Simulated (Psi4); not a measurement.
# triplet GeH4O2: levels of theory compared

We compute a comparison of 4 runs (UHF/3-21G, UB3LYP/6-31G*, UHSE06/cc-pVDZ, UTPSSh/cc-pVDZ) of triplet GeH4O2. 

Program for the calculation: Psi4 1.11.

2 further runs of the same task are left out: 2 set aside as unsound or not needed. Runs told in other sessions of the task aren't counted.

**1. The system as given**

The species is GeH4O2 (7 atoms), meant as a triplet with charge 0. As SMILES of the parent species, `[OH][GeH2][OH]`. The shape is that of a PBE0-D4/def2-TZVP optimisation. This is one conformer, not always the lowest. That shape belongs to the parent species and isn't relaxed for this state.

Bond lengths: O1–Ge2 1.776 Å, Ge2–O3 1.773 Å, O1–H4 0.959 Å, Ge2–H5 1.543 Å, Ge2–H6 1.525 Å, O3–H7 0.959 Å. Angles: O1–Ge2–O3 110.8°, O1–Ge2–H5 108.6°, O1–Ge2–H6 106.6°, O3–Ge2–H5 109.7°, O3–Ge2–H6 104.9°, Ge2–O1–H4 113.3°, Ge2–O3–H7 113.6°, H5–Ge2–H6 116.1°.

**2. Energy and forces at UHF/3-21G (run 1)**

job.py

```python
import psi4

psi4.set_memory(2200000000)
psi4.set_num_threads(1)
psi4.set_output_file('geh4o2.out', False)

molecule = psi4.geometry("""
0 3
O     -1.491300    -0.416000    -0.173900
Ge     0.023500     0.377000     0.305300
O      1.347400    -0.798900     0.400600
H     -1.634900    -0.418700    -1.122100
H      0.363400     1.460500    -0.739100
H     -0.172500     0.863100     1.737300
H      1.625600    -1.135200    -0.453800
units angstrom
symmetry c1
""")

options = {'basis': '3-21G', 'reference': 'uhf', 'puream': True, 'e_convergence': 1e-09, 'd_convergence': 1e-08, 'scf_type': 'pk', 'maxiter': 100}
psi4.set_options(options)

E, wfn = psi4.gradient("hf", molecule=molecule, return_wfn=True)
psi4.oeprop(wfn, "DIPOLE", "WIBERG_LOWDIN_INDICES", "MULLIKEN_CHARGES", title="HF")
print('gradient / Eh bohr^-1')
print(E.np.round(6))
print(f'energy = {wfn.energy():.10f} Eh')
```

Command:

```console
$ python job.py
```

geh4o2.out:

```text
[...]
  Running in c1 symmetry.
[...]
  Nuclear repulsion =  219.679499594560724
[...]
  Multiplicity = 3
[...]
  Nalpha       = 27
  Nbeta        = 25
[...]
    Number of basis functions: 48
[...]
   @UHF iter   1: -2215.81461237238727   -3.92319e+00   1.75881e-02 ADIIS/DIIS
[...]
   @UHF iter  24: -2216.35879501644467   -2.72848e-12   5.99842e-09 DIIS
[...]
   @S^2 Observed:                2.005851870E+00
[...]
    Orbital Energies [Eh]
    ---------------------
    Alpha Occupied:
       1A   -402.750548     2A    -51.974101     3A    -45.986713
       4A    -45.985592     5A    -45.985419     6A    -20.638099
       7A    -20.422268     8A     -7.192592     9A     -5.148582
      10A     -5.144467    11A     -5.144353    12A     -1.619811
      13A     -1.600003    14A     -1.593978    15A     -1.591874
      16A     -1.591323    17A     -1.520648    18A     -1.296739
      19A     -0.844554    20A     -0.767988    21A     -0.746312
      22A     -0.669222    23A     -0.597943    24A     -0.513764
      25A     -0.483581    26A     -0.461172    27A     -0.133899
    Alpha Virtual:
[...]
  @UHF Final Energy: -2216.35879501644467
   => Energetics <=
    Nuclear Repulsion Energy =            219.6794995945607241
    One-Electron Energy =               -3528.6508739360533582
    Two-Electron Energy =                1092.6125793250485003
    Total Energy =                      -2216.3587950164442191
  UHF NO Occupations:
  HONO-2 :   25  A 1.9984832
  HONO-1 :   26  A 1.0000000
  HONO-0 :   27  A 1.0000000
  LUNO+0 :   28  A 0.0015168
  LUNO+1 :   29  A 0.0007262
[...]
  -Total Gradient:
     Atom            X                  Y                   Z
    ------   -----------------  -----------------  -----------------
       1       -0.007857930783    -0.014535154226    -0.011055685729
       2        0.092800818240    -0.053972947637     0.027306062234
       3       -0.061046906371     0.036388140822    -0.111082731834
       4        0.006519023864     0.005649025659     0.007033571394
       5        0.002620595687    -0.012017332347    -0.008761696560
       6       -0.002226834629    -0.001542760042     0.002023258292
       7       -0.030808766007     0.040031027844     0.094537222194
[...]
 Multipole Moments:
 ------------------------------------------------------------------------------------
     Multipole            Electronic (a.u.)      Nuclear  (a.u.)        Total (a.u.)
 ------------------------------------------------------------------------------------
 L = 1.  Multiply by 2.5417464519 to convert [e a0] to [Debye]
 Dipole X            :          0.8020451           -0.0702225            0.7318226
 Dipole Y            :          2.5355770           -2.3478850            0.1876920
 Dipole Z            :          1.6161831           -2.0944336           -0.4782504
 Magnitude           :                                                    0.8941567
[...]
  Mulliken Charges: (a.u.)
   Center  Symbol    Alpha    Beta     Spin     Total
       1     O     4.44276  4.38145  0.06131 -0.82420
       2    GE    15.87214 15.25381  0.61834  0.87405
       3     O     4.64507  3.61373  1.03134 -0.25881
       4     H     0.30401  0.30766 -0.00365  0.38833
       5     H     0.62618  0.58112  0.04506 -0.20730
       6     H     0.58243  0.61792 -0.03549 -0.20035
       7     H     0.52741  0.24431  0.28310  0.22828
   Total alpha = 27.00000, Total beta = 25.00000, Total charge =  0.00000
  Wiberg Bond Indices using Orthogonal Lowdin Orbitals:
[...]
```

The script printed:

```text
gradient / Eh bohr^-1
[[-0.007858 -0.014535 -0.011056]
 [ 0.092801 -0.053973  0.027306]
 [-0.061047  0.036388 -0.111083]
 [ 0.006519  0.005649  0.007034]
 [ 0.002621 -0.012017 -0.008762]
 [-0.002227 -0.001543  0.002023]
 [-0.030809  0.040031  0.094537]]
energy = -2216.3587950164 Eh
```

Run time: 1.7 s. Hardware: 1 thread of AMD EPYC 9R45 (Zen 5), shared host; peak memory 0.2 GiB.

**3. Energy and forces at UB3LYP/6-31G(d) (spherical functions) (run 2)**

geh4o2.json

```json
{
  "schema_name": "qcschema_input",
  "schema_version": 1,
  "molecule": {
    "schema_name": "qcschema_molecule",
    "schema_version": 2,
    "symbols": ["O", "Ge", "O", "H", "H", "H", "H"],
    "geometry": [-2.81814857, -0.78612607, -0.32862337, 0.04440856, 0.71242675, 0.57693339, 2.54621698, -1.5097022, 0.75702429, -3.08951324, -0.79122833, -2.12046168, 0.68672647, 2.75994501, -1.39669658, -0.32597776, 1.63102262, 3.2830212, 3.07193879, -2.1452171, -0.85755772],
    "molecular_charge": 0,
    "molecular_multiplicity": 3,
    "fix_symmetry": "c1"
  },
  "driver": "gradient",
  "model": {
    "method": "b3lyp",
    "basis": "6-31G*"
  },
  "keywords": {
    "reference": "uks",
    "puream": true,
    "e_convergence": 1e-09,
    "d_convergence": 1e-08,
    "scf_type": "pk",
    "dft_radial_points": 99,
    "dft_spherical_points": 590,
    "maxiter": 100
  }
}
```

Command:

```console
$ psi4 --qcschema geh4o2.json -n 1 --memory 2200MB
```

stdout:

```text
[...]
  Running in c1 symmetry.
[...]
  Nuclear repulsion =  219.679499598505060
[...]
  Multiplicity = 3
[...]
  Nalpha       = 27
  Nbeta        = 25
[...]
    Number of basis functions: 68
[...]
   @UKS iter   1: -2227.79708813731804   -1.68089e+00   4.09092e-02 ADIIS/DIIS
[...]
   @UKS iter  26: -2229.37723354897571   -3.63798e-12   7.40989e-09 DIIS
[...]
   @S^2 Observed:                2.006353348E+00
[...]
    Orbital Energies [Eh]
    ---------------------
    Alpha Occupied:
       1A   -398.757068     2A    -49.833281     3A    -44.357465
       4A    -44.357005     5A    -44.355808     6A    -19.234105
       7A    -19.202922     8A     -6.268128     9A     -4.441911
      10A     -4.438383    11A     -4.435290    12A     -1.253760
      13A     -1.249336    14A     -1.240771    15A     -1.240189
      16A     -1.239116    17A     -1.073676    18A     -1.040599
      19A     -0.618475    20A     -0.544347    21A     -0.490903
      22A     -0.451662    23A     -0.416845    24A     -0.409527
      25A     -0.374017    26A     -0.346682    27A     -0.064654
    Alpha Virtual:
[...]
  @UKS Final Energy: -2229.37723354897571
   => Energetics <=
    Nuclear Repulsion Energy =            219.6794995985050605
    One-Electron Energy =               -3539.9481713281866178
    Two-Electron Energy =                1169.5651699964080308
    DFT Exchange-Correlation Energy =     -78.6737318157025669
    Empirical Dispersion Energy =           0.0000000000000000
    VV10 Nonlocal Energy =                  0.0000000000000000
    Total Energy =                      -2229.3772335489761645
  UHF NO Occupations:
  HONO-2 :   25  A 1.9977616
  HONO-1 :   26  A 1.0000000
[...]
 Multipole Moments:
 ------------------------------------------------------------------------------------
     Multipole            Electronic (a.u.)      Nuclear  (a.u.)        Total (a.u.)
 ------------------------------------------------------------------------------------
 L = 1.  Multiply by 2.5417464519 to convert [e a0] to [Debye]
 Dipole X            :          0.1788866           -0.0702225            0.1086641
 Dipole Y            :          2.7016305           -2.3478850            0.3537455
 Dipole Z            :          1.5922094           -2.0944336           -0.5022241
 Magnitude           :                                                    0.6238372
[...]
  -Total Gradient:
     Atom            X                  Y                   Z
    ------   -----------------  -----------------  -----------------
       1        0.054465452484     0.022056167161    -0.021700732579
       2        0.007381169753    -0.049779240738     0.012289930855
       3       -0.056990387975     0.032407360810    -0.060039806032
       4        0.003207145093     0.000241395809     0.032011074674
       5       -0.001557733230    -0.014760908794    -0.005002353389
       6        0.001210038933    -0.006681139049    -0.003627311432
       7       -0.007709702002     0.016504974173     0.046060485573
[...]
```

The result, in JSON:

```text
{
 "driver": "gradient",
 "model": {
  "method": "b3lyp",
  "basis": "6-31G*"
 },
 "success": true,
 "return_result": [0.05446545248380231, 0.022056167160550443, -0.021700732578954024, 0.007381169752889528, -0.04977924073797614, 0.012289930854985493, -0.056990387975233904, 0.03240736081000898, -0.06003980603221645, 0.003207145093478643, 0.00024139580888664271, 0.03201107467352396, -0.0015577332297701807, -0.014760908793577138, -0.005002353389346889, 0.0012100389330276795, -0.0066811390494442985, -0.0036273114315568677, -0.007709702002355531, 0.016504974173480222, 0.04606048557254952],
 "properties": {
  "calcinfo_nbasis": 68,
  "calcinfo_nmo": 68,
  "calcinfo_nalpha": 27,
  "calcinfo_nbeta": 25,
  "calcinfo_natom": 7,
  "nuclear_repulsion_energy": 219.67949959850506,
  "return_energy": -2229.3772335489757,
  "return_gradient": [0.05446545248380231, 0.022056167160550443, -0.021700732578954024, 0.007381169752889528, -0.04977924073797614, 0.012289930854985493, -0.056990387975233904, 0.03240736081000898, -0.06003980603221645, 0.003207145093478643, 0.00024139580888664271, 0.03201107467352396, -0.0015577332297701807, -0.014760908793577138, -0.005002353389346889, 0.0012100389330276795, -0.0066811390494442985, -0.0036273114315568677, -0.007709702002355531, 0.016504974173480222, 0.04606048557254952],
  "scf_one_electron_energy": -3539.9481713281866,
  "scf_two_electron_energy": 1169.565169996408,
  "scf_xc_energy": -78.67373181570257,
  "scf_dipole_moment": [0.10866411505027374, 0.353745537689929, -0.5022241247377821],
  "scf_total_energy": -2229.3772335489757,
  "scf_total_gradient": [0.05446545248380231, 0.022056167160550443, -0.021700732578954024, 0.007381169752889528, -0.04977924073797614, 0.012289930854985493, -0.056990387975233904, 0.03240736081000898, -0.06003980603221645, 0.003207145093478643, 0.00024139580888664271, 0.03201107467352396, -0.0015577332297701807, -0.014760908793577138, -0.005002353389346889, 0.0012100389330276795, -0.0066811390494442985, -0.0036273114315568677, -0.007709702002355531, 0.016504974173480222, 0.04606048557254952],
  "scf_iterations": 26
 }
}
```

Run time: 25 s. Hardware: 1 thread of AMD EPYC 9R45 (Zen 5), shared host; peak memory 0.9 GiB.

(Continued in part 2 of 2.)
